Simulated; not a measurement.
# NiH2: a trial structure relaxed, part 3 of 4

Where does NiH2 go from the start given, MgGa2 type (P6_3/mmc, No. 194)?

DFT PBE, scalar-relativistic, plane waves, PAW. Earlier steps stand in the parts before.

### 4 The relaxation

Contents of input.yaml:

```yaml
crystal:
  lattice:
    - [2.497087917, 0.0, 0.0]
    - [-1.2485439585, 2.1625415716, 0.0]
    - [0.0, 0.0, 10.1187502451]
  atoms:
    - { symbol: Ni, position: [0.0, 0.0, 0.25] }
    - { symbol: Ni, position: [0.0, 0.0, 0.75] }
    - { symbol: H, position: [0.3333333333, 0.6666666667, 0.3408724972] }
    - { symbol: H, position: [0.6666666667, 0.3333333333, 0.8408724972] }
    - { symbol: H, position: [0.3333333333, 0.6666666667, 0.1591275028] }
    - { symbol: H, position: [0.6666666667, 0.3333333333, 0.6591275028] }
basis:
  ecutwfc: 420
kpoints:
  mp_grid: { grid: [18, 18, 4] }
hamiltonian:
  xc: pbe
scf:
  occupations: { method: gaussian, width: 0.1 }
output:
  forces: true
  stress: true
  eigenvalues: true
relax:
  adjacent_minimum: "off"
  f_tol: 0.01
  max_steps: 80
  cell: { stress_tol: 0.05 }
```

Launch:

```
> dft run input.yaml --threads 1 --pin off --max-ram 2560MiB --backend cpu --events-out ev --progress --plain --runs-dir out
```

Standard output:

```text
Warning: RAYON_NUM_THREADS=1 ignored (pool sized by the plan → 1); use --threads N
Engine: dft, aarch64-unknown-linux-gnu
Pseudopotentials: kind: paw
Pseudopotential: Ni, paw, valence charge 18, recommended cutoff 420 eV (normal), Ni.paw
Pseudopotential: H, paw, valence charge 1, recommended cutoff 420 eV (normal), H.paw
Functional definition: PBE
  parameter kappa = 0.804
  parameter beta = 0.06672455060314922
  exchange = pbe_x(kappa = kappa, mu = beta*pi^2/3)
  correlation = pbe_c(beta = beta)
Crystal: 6 atoms, lattice volume = 54.642 Å³
Basis set: ecut = 420 eV, 1059 PW (Γ), exchange–correlation on 36×36×144 points (8 copies of the dense FFT grid, shifted against one another)
Bands: 26, of which v1, the nominal top of the filled ones, is band 20 counted from 1 (19 counted from 0)
Symmetry: 24 space group operations
Space group: P63/mmc (ITA 194), of the structure as read, at distance tolerance 3.8e-5 Å
k-points: 111 of 1296
Non-local potential: Ni, projectors of the file, l = 0: 3, l = 1: 2, l = 2: 3, l = 3: 1
Non-local potential: H, projectors of the file, l = 0: 2, l = 1: 1
PAW form: soft (Blöchl's): semilocal exchange-correlation on the pseudo side does not see the compensation charge
PAW one-centre angular grid: Ni, 590 points (default); XC on 64 Gauss nodes
PAW one-centre angular grid: H, 110 points (default); XC on 64 Gauss nodes
Initial density: superposition of atomic densities (neutral atoms: chi_scale 0, normalization atom), corrected by the library's trained network
Initial wavefunctions: pseudopotential atomic-orbital guess
Functional: x = pbe(κ = 0.804, μ = 0.2195149727645171), c = pbe(β = 0.06672455060314922)
SCF iter   1: F=—  HF=-11742.284313 eV  |F-HF|=—  |Δ(HF+E_count)|=         —  Δρ=1.53e-2  dr2=7.21e-2  ethr=1.77e-3  ⟨swp⟩=5.9  Hψ=12611  notcnv=0
preconditioner: auto → LDOS  [metal: Δε(μ)=0.017 eV  Ē_g=8.995 eV  σ=0.100 eV  W_gap=0.10  n_scr=8 (ndim 8)  ℏωp=24.6 eV  f_vac=0.300  D(μ)=2.11/eV (n_scr^D=8)  β→1.0]
SCF iter   2: F=—  HF=-11742.289065 eV  |F-HF|=—  |Δ(HF+E_count)|=   4.75e-3  Δρ=1.73e-2  dr2=8.55e-2  ethr=1.80e-4  ⟨swp⟩=2.8  Hψ=6335  notcnv=0  defer=141
SCF iter   3: F=—  HF=-11742.274310 eV  |F-HF|=—  |Δ(HF+E_count)|=   1.48e-2  Δρ=4.36e-3  dr2=6.10e-3  ethr=1.80e-4  ⟨swp⟩=2.3  Hψ=4768  notcnv=0  defer=141
SCF iter   4: F=—  HF=-11742.273338 eV  |F-HF|=—  |Δ(HF+E_count)|=   9.72e-4  Δρ=4.00e-4  dr2=4.77e-5  ethr=1.53e-5  ⟨swp⟩=2.2  Hψ=4112  notcnv=0  defer=141
SCF iter   5: F=—  HF=-11742.273377 eV  |F-HF|=—  |Δ(HF+E_count)|=   3.84e-5  Δρ=2.21e-4  dr2=1.92e-5  ethr=1.19e-7  ⟨swp⟩=2.5  Hψ=4982  notcnv=0  defer=141
SCF iter   6: F=—  HF=-11742.273377 eV  |F-HF|=—  |Δ(HF+E_count)|=   1.70e-8  Δρ=9.04e-5  dr2=2.77e-6  ethr=4.80e-8  ⟨swp⟩=1.3  Hψ=2848  notcnv=0  defer=141
SCF iter   7: F=-11742.273377 eV  HF=-11742.273377 eV  |F-HF|=2.73e-8  |Δ(HF+E_count)|=   6.41e-9  Δρ=1.04e-5  dr2=5.57e-8  ethr=2.50e-10  ⟨swp⟩=6.9  Hψ=13964  notcnv=0
SCF 1 converged in 7 iterations: F = -11742.273377 eV  dr2 = 5.57e-8
relax step   1: F+E_penalty+E_count = -11742.27337666 eV  Δ(F+E_penalty+E_count) = +0.000e0 eV  max|allowed force component| = 1.891e-2 eV/Å  Δτ_max = 0.0000 Å  P = -0.550 GPa  Ω = 54.642 Å³  (7 SCF iters, dr2 threshold 1.00e-7 eV, accepted)
Crystal: 6 atoms, lattice volume = 54.379 Å³
Basis set: ecut = 420 eV, 1023 PW (Γ), exchange–correlation on 36×36×144 points (8 copies of the dense FFT grid, shifted against one another)
Initial density: handed on by an earlier stage of this run
Initial wavefunctions: those handed on with the density
iter 1 solved again at ethr=4.18e-7 eV; its pass at ethr=3.10e-3 eV (dr2=1.67e-4 eV) is discarded
SCF iter   1: F=—  HF=-11742.274879 eV  |F-HF|=—  |Δ(HF+E_count)|=         —  Δρ=7.24e-4  dr2=1.70e-4  ethr=4.18e-7  ⟨swp⟩=2.0  Hψ=13802  notcnv=0
preconditioner: auto → LDOS  [metal: Δε(μ)=0.015 eV  Ē_g=8.963 eV  σ=0.100 eV  W_gap=0.09  n_scr=8 (ndim 8)  ℏωp=24.7 eV  f_vac=0.296  D(μ)=2.10/eV (n_scr^D=8)  β→1.0]
SCF iter   2: F=—  HF=-11742.274878 eV  |F-HF|=—  |Δ(HF+E_count)|=   3.82e-7  Δρ=5.84e-4  dr2=9.57e-5  ethr=4.18e-7  ⟨swp⟩=2.1  Hψ=4219  notcnv=0
SCF iter   3: F=—  HF=-11742.274870 eV  |F-HF|=—  |Δ(HF+E_count)|=   8.53e-6  Δρ=3.54e-4  dr2=3.81e-5  ethr=2.39e-7  ⟨swp⟩=2.6  Hψ=4871  notcnv=0
SCF iter   4: F=—  HF=-11742.274863 eV  |F-HF|=—  |Δ(HF+E_count)|=   6.57e-6  Δρ=1.24e-4  dr2=4.52e-6  ethr=9.52e-8  ⟨swp⟩=1.9  Hψ=3727  notcnv=0
SCF iter   5: F=-11742.274862 eV  HF=-11742.274862 eV  |F-HF|=6.94e-8  |Δ(HF+E_count)|=   9.11e-7  Δρ=1.58e-5  dr2=8.45e-8  ethr=1.50e-9  ⟨swp⟩=3.2  Hψ=11865  notcnv=0
SCF 2 converged in 5 iterations: F = -11742.274862 eV  dr2 = 8.45e-8
relax step   2: F+E_penalty+E_count = -11742.27486219 eV  Δ(F+E_penalty+E_count) = -1.486e-3 eV  max|allowed force component| = 3.804e-4 eV/Å  Δτ_max = 0.0056 Å  P = -0.252 GPa  Ω = 54.379 Å³  energy of the carried Pulay correction = +2.875e-4 eV  (5 SCF iters, dr2 threshold 6.00e-7 eV, accepted)
Crystal: 6 atoms, lattice volume = 54.223 Å³
iter 1 solved again at ethr=1.20e-7 eV; its pass at ethr=3.10e-3 eV (dr2=4.79e-5 eV) is discarded
SCF iter   1: F=—  HF=-11742.275185 eV  |F-HF|=—  |Δ(HF+E_count)|=         —  Δρ=3.37e-4  dr2=4.68e-5  ethr=1.20e-7  ⟨swp⟩=2.0  Hψ=13520  notcnv=0
preconditioner: auto → LDOS  [metal: Δε(μ)=0.016 eV  Ē_g=8.977 eV  σ=0.100 eV  W_gap=0.09  n_scr=8 (ndim 8)  ℏωp=24.7 eV  f_vac=0.295  D(μ)=2.09/eV (n_scr^D=8)  β→1.0]
SCF iter   2: F=—  HF=-11742.275188 eV  |F-HF|=—  |Δ(HF+E_count)|=   3.04e-6  Δρ=3.22e-4  dr2=2.94e-5  ethr=1.17e-7  ⟨swp⟩=2.0  Hψ=4236  notcnv=0
SCF iter   3: F=—  HF=-11742.275185 eV  |F-HF|=—  |Δ(HF+E_count)|=   3.58e-6  Δρ=1.90e-4  dr2=1.08e-5  ethr=7.35e-8  ⟨swp⟩=2.5  Hψ=4753  notcnv=0
SCF iter   4: F=—  HF=-11742.275183 eV  |F-HF|=—  |Δ(HF+E_count)|=   1.79e-6  Δρ=6.76e-5  dr2=1.34e-6  ethr=2.71e-8  ⟨swp⟩=2.0  Hψ=3806  notcnv=0
SCF iter   5: F=-11742.275183 eV  HF=-11742.275183 eV  |F-HF|=1.97e-8  |Δ(HF+E_count)|=   2.95e-7  Δρ=8.33e-6  dr2=2.59e-8  ethr=8.43e-10  ⟨swp⟩=3.1  Hψ=11544  notcnv=0
SCF 3 converged in 5 iterations: F = -11742.275183 eV  dr2 = 2.59e-8
relax step   3: F+E_penalty+E_count = -11742.27518251 eV  Δ(F+E_penalty+E_count) = -3.203e-4 eV  max|allowed force component| = 3.125e-3 eV/Å  Δτ_max = 0.0022 Å  P = -0.041 GPa  Ω = 54.223 Å³  energy of the carried Pulay correction = +4.584e-4 eV  (5 SCF iters, dr2 threshold 3.37e-7 eV, accepted)
Crystal: 6 atoms, lattice volume = 54.194 Å³
iter 1 solved again at ethr=6.25e-9 eV; its pass at ethr=3.10e-3 eV (dr2=2.50e-6 eV) is discarded
SCF iter   1: F=—  HF=-11742.275213 eV  |F-HF|=—  |Δ(HF+E_count)|=         —  Δρ=4.04e-5  dr2=2.06e-6  ethr=6.25e-9  ⟨swp⟩=2.8  Hψ=13993  notcnv=0
preconditioner: auto → LDOS  [metal: Δε(μ)=0.016 eV  Ē_g=8.980 eV  σ=0.100 eV  W_gap=0.09  n_scr=8 (ndim 8)  ℏωp=24.7 eV  f_vac=0.296  D(μ)=2.09/eV (n_scr^D=8)  β→1.0]
SCF iter   2: F=—  HF=-11742.275220 eV  |F-HF|=—  |Δ(HF+E_count)|=   7.89e-6  Δρ=3.52e-5  dr2=3.79e-7  ethr=5.16e-9  ⟨swp⟩=2.1  Hψ=3943  notcnv=0
SCF iter   3: F=—  HF=-11742.275221 eV  |F-HF|=—  |Δ(HF+E_count)|=   9.99e-8  Δρ=4.86e-5  dr2=6.78e-7  ethr=9.48e-10  ⟨swp⟩=2.0  Hψ=4970  notcnv=0
SCF iter   4: F=-11742.275220 eV  HF=-11742.275220 eV  |F-HF|=1.30e-9  |Δ(HF+E_count)|=   1.37e-7  Δρ=3.40e-6  dr2=4.25e-9  ethr=1.62e-11  ⟨swp⟩=3.8  Hψ=13301  notcnv=0
SCF 4 converged in 4 iterations: F = -11742.275220 eV  dr2 = 4.25e-9
relax step   4: F+E_penalty+E_count = -11742.27522042 eV  Δ(F+E_penalty+E_count) = -3.791e-5 eV  max|allowed force component| = 5.783e-4 eV/Å  Δτ_max = 0.0001 Å  P = -0.008 GPa  Ω = 54.194 Å³  energy of the carried Pulay correction = +4.911e-4 eV  (4 SCF iters, dr2 threshold 6.47e-9 eV, accepted)
Crystal: 6 atoms, lattice volume = 54.150 Å³
iter 1 solved again at ethr=1.10e-8 eV; its pass at ethr=3.10e-3 eV (dr2=4.38e-6 eV) is discarded
SCF iter   1: F=—  HF=-11742.275263 eV  |F-HF|=—  |Δ(HF+E_count)|=         —  Δρ=6.80e-5  dr2=3.62e-6  ethr=1.10e-8  ⟨swp⟩=3.0  Hψ=14409  notcnv=0
preconditioner: auto → LDOS  [metal: Δε(μ)=0.016 eV  Ē_g=8.982 eV  σ=0.100 eV  W_gap=0.09  n_scr=8 (ndim 8)  ℏωp=24.7 eV  f_vac=0.294  D(μ)=2.09/eV (n_scr^D=8)  β→1.0]
SCF iter   2: F=—  HF=-11742.275271 eV  |F-HF|=—  |Δ(HF+E_count)|=   8.94e-6  Δρ=1.51e-5  dr2=1.24e-7  ethr=9.04e-9  ⟨swp⟩=2.0  Hψ=3541  notcnv=0
SCF iter   3: F=—  HF=-11742.275272 eV  |F-HF|=—  |Δ(HF+E_count)|=   5.93e-8  Δρ=3.38e-6  dr2=2.92e-9  ethr=3.11e-10  ⟨swp⟩=2.0  Hψ=3897  notcnv=0
SCF iter   4: F=—  HF=-11742.275272 eV  |F-HF|=—  |Δ(HF+E_count)|=   1.07e-9  Δρ=6.81e-7  dr2=7.23e-11  ethr=7.30e-12  ⟨swp⟩=2.0  Hψ=4772  notcnv=0
SCF iter   5: F=-11742.275272 eV  HF=-11742.275272 eV  |F-HF|=4.00e-11  |Δ(HF+E_count)|=  3.64e-12  Δρ=3.39e-7  dr2=3.50e-11  ethr=1.00e-12  ⟨swp⟩=4.5  Hψ=10206  notcnv=0
SCF 5 converged in 5 iterations: F = -11742.275272 eV  dr2 = 3.50e-11
relax step   5: F+E_penalty+E_count = -11742.27527152 eV  Δ(F+E_penalty+E_count) = -5.110e-5 eV  max|allowed force component| = 9.751e-4 eV/Å  Δτ_max = 0.0005 Å  P = +0.010 GPa  Ω = 54.150 Å³  energy of the carried Pulay correction = +5.388e-4 eV  (5 SCF iters, accepted)
Crystal: 6 atoms, lattice volume = 54.053 Å³
iter 1 solved again at ethr=5.09e-8 eV; its pass at ethr=3.10e-3 eV (dr2=2.03e-5 eV) is discarded
SCF iter   1: F=—  HF=-11742.275374 eV  |F-HF|=—  |Δ(HF+E_count)|=         —  Δρ=1.62e-4  dr2=1.67e-5  ethr=5.09e-8  ⟨swp⟩=3.0  Hψ=14465  notcnv=0
preconditioner: auto → LDOS  [metal: Δε(μ)=0.016 eV  Ē_g=8.986 eV  σ=0.100 eV  W_gap=0.09  n_scr=8 (ndim 8)  ℏωp=24.7 eV  f_vac=0.294  D(μ)=2.08/eV (n_scr^D=8)  β→1.0]
SCF iter   2: F=—  HF=-11742.275384 eV  |F-HF|=—  |Δ(HF+E_count)|=   9.79e-6  Δρ=3.21e-5  dr2=6.48e-7  ethr=4.19e-8  ⟨swp⟩=2.0  Hψ=3366  notcnv=0
SCF iter   3: F=—  HF=-11742.275384 eV  |F-HF|=—  |Δ(HF+E_count)|=   3.26e-7  Δρ=8.11e-6  dr2=8.16e-9  ethr=1.62e-9  ⟨swp⟩=2.0  Hψ=3725  notcnv=0
SCF iter   4: F=—  HF=-11742.275384 eV  |F-HF|=—  |Δ(HF+E_count)|=   4.60e-9  Δρ=1.45e-6  dr2=3.09e-10  ethr=2.04e-11  ⟨swp⟩=2.0  Hψ=4973  notcnv=0
SCF iter   5: F=—  HF=-11742.275384 eV  |F-HF|=—  |Δ(HF+E_count)|=  4.55e-11  Δρ=4.83e-7  dr2=6.88e-11  ethr=1.00e-12  ⟨swp⟩=5.1  Hψ=11068  notcnv=0
SCF iter   6: F=-11742.275384 eV  HF=-11742.275384 eV  |F-HF|=1.27e-11  |Δ(HF+E_count)|=  1.27e-11  Δρ=1.81e-7  dr2=9.14e-12  ethr=1.00e-12  ⟨swp⟩=4.2  Hψ=10007  notcnv=0
SCF 6 converged in 6 iterations: F = -11742.275384 eV  dr2 = 9.14e-12
relax step   6: F+E_penalty+E_count = -11742.27538384 eV  Δ(F+E_penalty+E_count) = -1.123e-4 eV  max|allowed force component| = 2.301e-3 eV/Å  Δτ_max = 0.0015 Å  P = +0.026 GPa  Ω = 54.053 Å³  energy of the carried Pulay correction = +6.460e-4 eV  (6 SCF iters, accepted)
Crystal: 6 atoms, lattice volume = 53.948 Å³
Basis set: ecut = 420 eV, 1011 PW (Γ), exchange–correlation on 36×36×144 points (8 copies of the dense FFT grid, shifted against one another)
iter 1 solved again at ethr=5.93e-8 eV; its pass at ethr=3.10e-3 eV (dr2=2.37e-5 eV) is discarded
SCF iter   1: F=—  HF=-11742.275496 eV  |F-HF|=—  |Δ(HF+E_count)|=         —  Δρ=1.90e-4  dr2=1.98e-5  ethr=5.93e-8  ⟨swp⟩=3.0  Hψ=14470  notcnv=0
preconditioner: auto → LDOS  [metal: Δε(μ)=0.016 eV  Ē_g=8.989 eV  σ=0.100 eV  W_gap=0.09  n_scr=8 (ndim 8)  ℏωp=24.8 eV  f_vac=0.293  D(μ)=2.08/eV (n_scr^D=8)  β→1.0]
SCF iter   2: F=—  HF=-11742.275507 eV  |F-HF|=—  |Δ(HF+E_count)|=   1.09e-5  Δρ=3.43e-5  dr2=8.31e-7  ethr=4.96e-8  ⟨swp⟩=1.8  Hψ=3477  notcnv=0
SCF iter   3: F=—  HF=-11742.275505 eV  |F-HF|=—  |Δ(HF+E_count)|=   1.96e-6  Δρ=2.72e-5  dr2=2.03e-7  ethr=2.08e-9  ⟨swp⟩=2.1  Hψ=4093  notcnv=0
SCF iter   4: F=—  HF=-11742.275505 eV  |F-HF|=—  |Δ(HF+E_count)|=   4.53e-8  Δρ=1.03e-5  dr2=3.12e-8  ethr=5.08e-10  ⟨swp⟩=2.2  Hψ=4274  notcnv=0
SCF iter   5: F=—  HF=-11742.275505 eV  |F-HF|=—  |Δ(HF+E_count)|=  8.55e-10  Δρ=2.06e-6  dr2=1.19e-9  ethr=7.79e-11  ⟨swp⟩=2.4  Hψ=3979  notcnv=0
SCF iter   6: F=-11742.275505 eV  HF=-11742.275505 eV  |F-HF|=1.82e-12  |Δ(HF+E_count)|=  1.91e-10  Δρ=1.35e-7  dr2=3.82e-12  ethr=1.00e-12  ⟨swp⟩=3.6  Hψ=12285  notcnv=0
SCF 7 converged in 6 iterations: F = -11742.275505 eV  dr2 = 3.82e-12
relax step   7: F+E_penalty+E_count = -11742.27550461 eV  Δ(F+E_penalty+E_count) = -1.208e-4 eV  max|allowed force component| = 2.133e-3 eV/Å  Δτ_max = 0.0019 Å  P = +0.024 GPa  Ω = 53.948 Å³  energy of the carried Pulay correction = +7.626e-4 eV  (6 SCF iters, accepted)
Initial wavefunctions: pseudopotential atomic-orbital guess (no wavefunctions were taken with the density)
iter 1 solved again at ethr=1.16e-7 eV; its pass at ethr=3.10e-3 eV (dr2=4.64e-5 eV) is discarded
SCF iter   1: F=—  HF=-11742.274755 eV  |F-HF|=—  |Δ(HF+E_count)|=         —  Δρ=3.91e-5  dr2=9.60e-8  ethr=1.16e-7  ⟨swp⟩=4.0  Hψ=20316  notcnv=0
SCF iter   2: F=—  HF=-11742.274765 eV  |F-HF|=—  |Δ(HF+E_count)|=   1.03e-5  Δρ=4.52e-5  dr2=6.37e-7  ethr=2.40e-10  ⟨swp⟩=2.6  Hψ=5465  notcnv=0
SCF iter   3: F=—  HF=-11742.274765 eV  |F-HF|=—  |Δ(HF+E_count)|=   1.22e-7  Δρ=1.05e-5  dr2=2.94e-8  ethr=2.40e-10  ⟨swp⟩=2.0  Hψ=5135  notcnv=0
SCF iter   4: F=—  HF=-11742.274765 eV  |F-HF|=—  |Δ(HF+E_count)|=   2.98e-9  Δρ=6.73e-7  dr2=1.11e-10  ethr=7.34e-11  ⟨swp⟩=2.0  Hψ=4105  notcnv=0
SCF iter   5: F=-11742.274765 eV  HF=-11742.274765 eV  |F-HF|=3.64e-12  |Δ(HF+E_count)|=  3.00e-10  Δρ=1.93e-7  dr2=1.20e-11  ethr=1.00e-12  ⟨swp⟩=5.4  Hψ=11596  notcnv=0
SCF 8 converged in 5 iterations: F = -11742.274765 eV  dr2 = 1.20e-11
relax step   8: F+E_penalty+E_count = -11742.27476510 eV  Δ(F+E_penalty+E_count) = +7.395e-4 eV  max|allowed force component| = 2.203e-3 eV/Å  Δτ_max = 0.0000 Å  P = +0.017 GPa  Ω = 53.948 Å³  stress off target by 2.29e-2 GPa  SCF on the basis re-selected at this cell (its energy is not comparable with the rows above)  (5 SCF iters)
basis re-selected at this cell: Δ(F+E_penalty+E_count) = +7.395e-4 eV, ΔP = -0.007 GPa vs the last step (what re-selecting the basis moved, of the pressure what is left beyond the Pulay correction that the steps carried, after the strain that the cell walked since its last selection, with what the two solves' SCF thresholds leave and, on support functions, any second-order correction that the steps lacked; it is no measure of the basis error at this ecutwfc). This SCF's stress stands 2.29e-2 GPa from its target on what of the cell is left free (relax.cell.stress_tol is 5.00e-2 GPa) and its largest allowed force component is 2.20e-3 eV/Å (relax.f_tol is 1.00e-2 eV/Å): within both
SCF converged after 5 iterations
Free energy (F): -11742.274765 eV
Harris-Foulkes:  -11742.274765 eV  (|F-HF|=3.64e-12)
Internal energy: -11742.264367 eV  (E = F + TS)
E sigma→0 (E₀):  -11742.269566 eV
Entropy (-TS):   -0.010398 eV (-1.733 meV/atom)
Fermi energy:    6.188487 eV
--- Per-component energies (eV) ---
  E_band       = -1010.806996
  E_kinetic    = 619.324681
  E_local      = -12113.886318  (includes V_loc(G=0)·N_el)
  E_nonlocal   = 1278.507758
  E_hartree    = 5263.240819
  E_xc         = -205.246242
  E_vxc        = -264.852654  (∫ρ·V_xc dr)
  E_paw        = -3263.263562  (= ΣΔE_a)
  E_vpaw       = -1056.378820  (= ΣTr[D̂ρ^β])
  E_aug_tail   = -0.002883  (compensation charges beyond the density's cutoff)
  E_ewald      = -3320.938621
  E_smearing   = -0.010398  (= −TS)
  E_closure    = 0.000000  (closes the sum)
  Σ components = -11742.274765   (vs F -11742.274765, Δ=0.00e0)
--- Forces (eV/Å), atoms counted from 1 ---
  atom   1  Ni    -0.00000000     0.00000000     0.00000000
  atom   2  Ni    -0.00000000    -0.00000000    -0.00000000
  atom   3  H     -0.00000000    -0.00000000     0.00220284
  atom   4  H      0.00000000     0.00000000     0.00220284
  atom   5  H     -0.00000000    -0.00000000    -0.00220284
  atom   6  H      0.00000000     0.00000000    -0.00220284
  max |Σ_I F_I| component: 2.21e-16 eV/Å
--- Stress (GPa, compression-positive) ---
        0.022914       0.000000       0.000000
        0.000000       0.022914       0.000000
        0.000000       0.000000       0.005026
  P = ⅓ Tr σ = 0.0170 GPa (0.170 kbar)
--- Band table (eV; the first three rows and the last of 111) ---
  k-point 0: bands = ["-97.2314", "-97.2314", "-57.5849", "-57.5849", "-57.5849", "-57.5849", "-57.5526", "-57.5526", "-4.2872", "-4.1521", "0.6142", "1.2919", "3.1906", "3.4643", "3.8826", "3.8826", "3.8827", "3.8827", "5.0697", "5.0697", "5.0701", "5.0701", "10.5075", "12.9824", "16.0325", "20.7912"]
  k-point 1: bands = ["-97.2314", "-97.2314", "-57.5849", "-57.5849", "-57.5849", "-57.5849", "-57.5526", "-57.5526", "-4.2684", "-4.1729", "0.7022", "1.1774", "3.2453", "3.4350", "3.8826", "3.8826", "3.8827", "3.8827", "5.0697", "5.0697", "5.0700", "5.0700", "10.7528", "12.3839", "16.8632", "20.0674"]
  k-point 2: bands = ["-97.2314", "-97.2314", "-57.5849", "-57.5849", "-57.5849", "-57.5849", "-57.5525", "-57.5525", "-4.2216", "-4.2216", "0.9273", "0.9273", "3.3521", "3.3521", "3.8827", "3.8827", "3.8827", "3.8827", "5.0699", "5.0699", "5.0699", "5.0699", "11.4383", "11.4383", "18.4757", "18.4757"]
  k-point 110: bands = ["-97.2049", "-97.2049", "-57.7122", "-57.7122", "-57.7057", "-57.7057", "-57.5250", "-57.5250", "0.0869", "0.0869", "1.6823", "1.6823", "3.5708", "3.5708", "3.6835", "3.6835", "4.8040", "4.8040", "7.5285", "7.5285", "10.2852", "10.2852", "11.4163", "11.4163", "12.6032", "12.6032"]
--- Relaxed structure (7 steps of the walk, 7 accepted, 1 SCFs on fresh bases) ---
  F+E_penalty+E_count = -11742.27476510 eV   max|allowed force component| = 2.203e-3 eV/Å   (the final SCF, on the basis selected at the relaxed cell)
  cell:  # Å, volume = 53.9477 Å³
    - [2.4882837280644714, -2.365734660951462e-33, 2.0277725665298243e-33]
    - [-1.2441418640322357, 2.1549169203272824, 3.650761130345084e-33]
    - [8.216981074201095e-33, 2.1826355978346654e-32, 10.06102439929189]
  atoms:
    - { symbol: Ni, position: [4.79340286466275e-31, 1.2197470265868745e-30, 0.24999999999999997] }
    - { symbol: Ni, position: [-6.345569926076632e-31, -1.1133516473207295e-30, 0.75] }
    - { symbol: H, position: [0.3333333333333333, 0.6666666666666666, 0.342024244521539] }
    - { symbol: H, position: [0.6666666666666665, 0.3333333333333333, 0.8420242445215389] }
    - { symbol: H, position: [0.3333333333333333, 0.6666666666666666, 0.15797575547846093] }
    - { symbol: H, position: [0.6666666666666665, 0.3333333333333333, 0.6579757554784609] }
```

Wall time 50 s (1 thread of Arm Neoverse V2, shared host); peak memory 0.4 GiB.

The steps of the relaxation:

```csv
step,E - E(step 1) (eV/cell),largest force component (eV/Å),pressure (GPa),volume (Å³)
1,0.0000,0.0189,-0.55,54.64
2,-0.0015,0.0004,-0.25,54.38
3,-0.0018,0.0031,-0.04,54.22
4,-0.0018,0.0006,-0.01,54.19
5,-0.0019,0.0010,0.01,54.15
6,-0.0020,0.0023,0.03,54.05
7,-0.0021,0.0021,0.02,53.95
8,-0.0014,0.0022,0.02,53.95
```

Step 1 is the start. Step 8 repeats the geometry before it on a plane-wave basis chosen anew for that cell, so its energy need not be comparable with the rows above.

|  | before | after | change |
| --- | --- | --- | --- |
| a (Å) | 2.497 | 2.488 | -0.4 % |
| b (Å) | 2.497 | 2.488 | -0.4 % |
| c (Å) | 10.119 | 10.061 | -0.6 % |
| volume (Å³/atom) | 9.11 | 8.99 | -1.3 % |
| shortest distance (Å) | 1.710 | 1.709 | -0.1 % |
| space group (0.01 Å) | P6_3/mmc | P6_3/mmc | same |

The run keeps the 24 symmetry operations of the start, so it could not have lowered the symmetry.

(Part 3 of 4 ends here.)
